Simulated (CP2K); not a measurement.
**AlGeNH4O (SMILES [NH2][GeH]1[O][AlH]1) at B3LYP/6-31G(d) (spherical functions)**

What is the energy change on altering one bond length of AlGeNH4O at B3LYP/6-31G* (spherical functions)? 

Program for the calculation: CP2K 2026.2.

2 further runs of the same task are left out: 1 that didn't finish, 1 set aside as unsound or not needed.

### Step 1. Starting point

AlGeNH4O has 8 atoms, charge 0, and is taken as a singlet. SMILES: `[NH2][GeH]1[O][AlH]1`. The coordinates come from a PBE0-D4/def2-TZVP relaxation. This is one conformer, not always the lowest.

Bond lengths: N1–Ge2 1.822 Å, Ge2–O3 1.896 Å, Ge2–Al4 2.331 Å, O3–Al4 1.699 Å, N1–H5 1.009 Å, N1–H6 1.008 Å, Ge2–H7 1.543 Å, Al4–H8 1.577 Å. Some angles: N1–Ge2–O3 114.7°, N1–Ge2–Al4 126.9°, O3–Ge2–Al4 46.0°, Ge2–O3–Al4 80.7°, Ge2–Al4–O3 53.4°, N1–Ge2–H7 103.9°, O3–Ge2–H7 108.8°, Al4–Ge2–H7 128.4°, Ge2–N1–H5 116.8°, Ge2–N1–H6 117.5°.

### Step 2. The energy at B3LYP/6-31G(d) (spherical functions)

mol.inp

```
&GLOBAL
    PROJECT_NAME mol
    RUN_TYPE ENERGY
    PRINT_LEVEL MEDIUM
&END GLOBAL
&FORCE_EVAL
    METHOD QS
    &DFT
        BASIS_SET_FILE_NAME ./6_31gs.basis
        POTENTIAL_FILE_NAME POTENTIAL
        &QS
            METHOD GAPW
            EPS_DEFAULT 1.0E-10
        &END QS
        &MGRID
            CUTOFF 280
            REL_CUTOFF 50
            NGRIDS 4
        &END MGRID
        ! isolated system
        &POISSON
            PERIODIC NONE
            POISSON_SOLVER MULTIPOLE
        &END POISSON
        ! self-consistent field
        &SCF
            SCF_GUESS ATOMIC
            EPS_SCF 1.0E-07
            MAX_SCF 150
            ADDED_MOS 3
            &DIAGONALIZATION
                ALGORITHM STANDARD
            &END DIAGONALIZATION
            &MIXING
                METHOD DIRECT_P_MIXING
                ALPHA 0.4
            &END MIXING
        &END SCF
        ! functional
        &XC
            &XC_FUNCTIONAL
                &HYB_GGA_XC_B3LYP
                &END HYB_GGA_XC_B3LYP
            &END XC_FUNCTIONAL
            ! exact exchange
            &HF
                FRACTION 0.2
                &SCREENING
                    EPS_SCHWARZ 1.0E-10
                &END SCREENING
                &MEMORY
                    MAX_MEMORY 1050
                &END MEMORY
            &END HF
        &END XC
        ! extra output
        &PRINT
            &MOMENTS
                PERIODIC F
                REFERENCE COM
                MAX_MOMENT 1
            &END MOMENTS
            &MO ON
                ENERGIES T
                OCCUPATION_NUMBERS T
                NDIGITS 6
                &EACH
                    QS_SCF 0
                &END EACH
                ADD_LAST NUMERIC
            &END MO
            &LOWDIN ON
            &END LOWDIN
            &HIRSHFELD OFF
            &END HIRSHFELD
        &END PRINT
    &END DFT
    ! atoms, cell and kinds
    &SUBSYS
        &CELL
            ABC 9.9 12.5 10.2
            PERIODIC NONE
        &END CELL
        &COORD
            N     -1.000700     1.330400     0.514400
            Ge     0.239100     0.000100     0.626900
            O      1.177500    -0.346000    -0.983500
            Al     0.431500    -1.856900    -0.769100
            H     -0.662600     2.276400     0.611900
            H     -1.682100     1.271200    -0.226100
            H      1.237900     0.511900     1.685400
            H      0.351700    -3.244100    -1.515600
        &END COORD
        &TOPOLOGY
            &CENTER_COORDINATES
            &END CENTER_COORDINATES
        &END TOPOLOGY
        &KIND N
            BASIS_SET 6-31Gs
            POTENTIAL ALL
            LEBEDEV_GRID 194
            RADIAL_GRID 100
        &END KIND
        &KIND Ge
            BASIS_SET 6-31Gs
            POTENTIAL ALL
            LEBEDEV_GRID 194
            RADIAL_GRID 100
        &END KIND
        &KIND O
            BASIS_SET 6-31Gs
            POTENTIAL ALL
            LEBEDEV_GRID 194
            RADIAL_GRID 100
        &END KIND
        &KIND Al
            BASIS_SET 6-31Gs
            POTENTIAL ALL
            LEBEDEV_GRID 194
            RADIAL_GRID 100
        &END KIND
        &KIND H
            BASIS_SET 6-31Gs
            POTENTIAL ALL
            LEBEDEV_GRID 194
            RADIAL_GRID 100
        &END KIND
    &END SUBSYS
&END FORCE_EVAL
```

The run is started by

```
OMP_NUM_THREADS=1 cp2k.psmp -i mol.inp > mol.out 2>&1
```

Standard output:

```text
CP2K| version string:                                       CP2K version 2026.2
[...]
 GLOBAL| Method name                                                        CP2K
[...]
 GLOBAL| Run type                                                         ENERGY
[...]
 DFT| Spin restricted Kohn-Sham (RKS) calculation                            RKS
 DFT| Multiplicity                                                             1
[...]
 DFT| Charge                                                                   0
[...]
 FUNCTIONAL| HYB_GGA_XC_B3LYP:
[...]
 QS| Method:                                                                GAPW
[...]
 QS| Density cutoff [a.u.]:                                                140.0
[...]
 QS| Relative density cutoff [a.u.]:                                        25.0
[...]
                             - Atoms:                                          8
[...]
                             - Spherical basis functions:                     86
[...]
 Number of electrons:                                                         64
[...]
     1 P_Mix/Diag. 0.40E+00   56.0     0.49023896     -2452.0895539973 -2.45E+03
[...]
    16 DIIS/Diag.  0.17E-06    7.8     0.00000008     -2451.5954125196 -4.55E-12
  *** SCF run converged in    16 steps ***
[...]
  Overlap energy of the core charge distribution:               0.00000638244470
  Self energy of the core charge distribution:               -767.22916789577846
  Core Hamiltonian energy:                                  -1848.34380310714596
  Hartree energy:                                             190.19153014246803
  Exchange-correlation energy:                                -21.33203213073488
  Hartree-Fock Exchange energy:                               -22.36555535651124
[...]
                     Mulliken Population Analysis
 #  Atom  Element  Kind  Atomic population                           Net charge
       1     N        1          7.776023                             -0.776023
       2     Ge       2         31.681779                              0.318221
       3     O        3          8.599315                             -0.599315
       4     Al       4         12.566703                              0.433297
       5     H        5          0.669228                              0.330772
       6     H        5          0.675873                              0.324127
       7     H        5          0.978628                              0.021372
       8     H        5          1.052450                             -0.052450
 # Total charge                             64.000000                 -0.000000
[...]
  Dipole moment [Debye]
    X= -0.1155619E+01 Y= -0.6746435E+00 Z= -0.1433803E+00  Total=      1.3457925
 ENERGY| Total FORCE_EVAL ( QS ) energy [hartree]          -2451.595412519630827
[...]
```

It took 3.5 min on 1 thread of Intel Xeon at 2.70GHz, shared host; peak memory 0.74 GiB.

### Step 3. The distorted shape, same level

job.inp

```
&GLOBAL
  PROJECT_NAME job
  RUN_TYPE ENERGY
  PRINT_LEVEL MEDIUM
&END GLOBAL
&FORCE_EVAL
  METHOD Quickstep
  &DFT
    BASIS_SET_FILE_NAME ./6_31gs.basis
    POTENTIAL_FILE_NAME POTENTIAL
    CHARGE 0
    MULTIPLICITY 1
    &QS
      METHOD GAPW
      EPS_DEFAULT 1.0E-10
    &END QS
    &MGRID
      CUTOFF 280
      REL_CUTOFF 50
      NGRIDS 4
    &END MGRID
    &POISSON
      PERIODIC NONE
      POISSON_SOLVER MULTIPOLE
    &END POISSON
    &SCF
      SCF_GUESS ATOMIC
      EPS_SCF 1.0E-07
      MAX_SCF 100
      ADDED_MOS 5
      &DIAGONALIZATION
        ALGORITHM STANDARD
      &END DIAGONALIZATION
      &MIXING
        METHOD DIRECT_P_MIXING
        ALPHA 0.4
      &END MIXING
    &END SCF
    &XC
      &XC_FUNCTIONAL
        &HYB_GGA_XC_B3LYP
        &END HYB_GGA_XC_B3LYP
      &END XC_FUNCTIONAL
      &HF
        FRACTION 0.2
        &SCREENING
          EPS_SCHWARZ 1.0E-10
          SCREEN_ON_INITIAL_P F
        &END SCREENING
        &INTERACTION_POTENTIAL
          POTENTIAL_TYPE COULOMB
        &END INTERACTION_POTENTIAL
        &MEMORY
          MAX_MEMORY 1050
        &END MEMORY
      &END HF
    &END XC
    &PRINT
      &MOMENTS
        PERIODIC F
        REFERENCE COM
        MAX_MOMENT 1
      &END MOMENTS
      &MO ON
        ENERGIES T
        OCCUPATION_NUMBERS T
        NDIGITS 6
        &EACH
          QS_SCF 0
        &END EACH
        ADD_LAST NUMERIC
      &END MO
      &LOWDIN ON
      &END LOWDIN
      &HIRSHFELD OFF
      &END HIRSHFELD
    &END PRINT
  &END DFT
  &SUBSYS
    &CELL
      ABC [angstrom] 9.9 13 10.2
      PERIODIC NONE
    &END CELL
    &COORD
      UNIT bohr
      N     -2.2105166     1.6202247     0.8799491
      Ge     0.1323659    -0.8936779     1.0925433
      O      1.9056849    -1.5477122    -1.9506717
      Al     0.4959492    -4.4028994    -1.5455144
      H     -1.2521325     4.3017726     1.1563234
      H     -3.4981760     1.5083529    -0.5193931
      H      2.0198243     0.0734839     3.0928184
      H      0.3451490    -7.0243274    -2.9561950
    &END COORD
    &TOPOLOGY
      &CENTER_COORDINATES
      &END CENTER_COORDINATES
    &END TOPOLOGY
    &KIND N
      BASIS_SET 6-31Gs
      POTENTIAL ALL
      LEBEDEV_GRID 194
      RADIAL_GRID 100
    &END KIND
    &KIND Ge
      BASIS_SET 6-31Gs
      POTENTIAL ALL
      LEBEDEV_GRID 194
      RADIAL_GRID 100
    &END KIND
    &KIND O
      BASIS_SET 6-31Gs
      POTENTIAL ALL
      LEBEDEV_GRID 194
      RADIAL_GRID 100
    &END KIND
    &KIND Al
      BASIS_SET 6-31Gs
      POTENTIAL ALL
      LEBEDEV_GRID 194
      RADIAL_GRID 100
    &END KIND
    &KIND H
      BASIS_SET 6-31Gs
      POTENTIAL ALL
      LEBEDEV_GRID 194
      RADIAL_GRID 100
    &END KIND
  &END SUBSYS
&END FORCE_EVAL
```

The run is started by

```
OMP_NUM_THREADS=1 cp2k.psmp -i job.inp > job.out 2>&1
```

Standard output (excerpt; [...] marks lines left out):

```text
CP2K| version string:                                       CP2K version 2026.2
[...]
 GLOBAL| Method name                                                        CP2K
[...]
 GLOBAL| Run type                                                         ENERGY
[...]
 DFT| Spin restricted Kohn-Sham (RKS) calculation                            RKS
 DFT| Multiplicity                                                             1
[...]
 DFT| Charge                                                                   0
[...]
 FUNCTIONAL| HYB_GGA_XC_B3LYP:
[...]
 QS| Method:                                                                GAPW
[...]
 QS| Density cutoff [a.u.]:                                                140.0
[...]
 QS| Relative density cutoff [a.u.]:                                        25.0
[...]
                             - Atoms:                                          8
[...]
                             - Spherical basis functions:                     86
[...]
 Number of electrons:                                                         64
[...]
     1 P_Mix/Diag. 0.40E+00   28.7     0.47982127     -2451.8917712384 -2.45E+03
[...]
    17 DIIS/Diag.  0.14E-06    5.3     0.00000005     -2451.5154553368  2.27E-12
  *** SCF run converged in    17 steps ***
[...]
  Overlap energy of the core charge distribution:               0.00000616941058
  Self energy of the core charge distribution:               -767.22916789577846
  Core Hamiltonian energy:                                  -1848.70864935676332
  Hartree energy:                                             190.53033360321410
  Exchange-correlation energy:                                -21.22715620528608
  Hartree-Fock Exchange energy:                               -22.33192170468373
[...]
                     Mulliken Population Analysis
 #  Atom  Element  Kind  Atomic population                           Net charge
       1     N        1          7.655593                             -0.655593
       2     Ge       2         31.672309                              0.327691
       3     O        3          8.594660                             -0.594660
       4     Al       4         12.566858                              0.433142
[...]
  Dipole moment [Debye]
    X= -0.1000537E+01 Y= -0.1062075E+01 Z= -0.2155398E+00  Total=      1.4749692
 ENERGY| Total FORCE_EVAL ( QS ) energy [hartree]          -2451.515455336791092
[...]
```

Wall time 2.3 min (1 thread of Intel Xeon at 2.70GHz, shared host); peak memory 0.78 GiB.

### Step 4. Summary of results

At B3LYP/6-31G* (spherical functions):

| quantity | value |
| --- | --- |
| first shape: total energy | -2451.59541 Eh |
| first shape: dipole moment | 1.35 D |
| first shape: HOMO energy | -5.94 eV |
| first shape: LUMO energy | -1.34 eV |
| first shape: HOMO–LUMO gap | 4.61 eV |
| distorted shape: total energy | -2451.51546 Eh |
| distorted shape: dipole moment | 1.47 D |
| distorted shape: HOMO energy | -6.02 eV |
| distorted shape: LUMO energy | -1.70 eV |
| distorted shape: HOMO–LUMO gap | 4.32 eV |
| energy change with the N1–H5 bond stretched from 1.009 to 1.514 Å | 2.176 eV |

In words: With the N1–H5 bond stretched from 1.009 to 1.514 Å the energy rises by 2.18 eV (50 kcal/mol). The first shape isn't relaxed at this level, so the change isn't measured from a minimum.
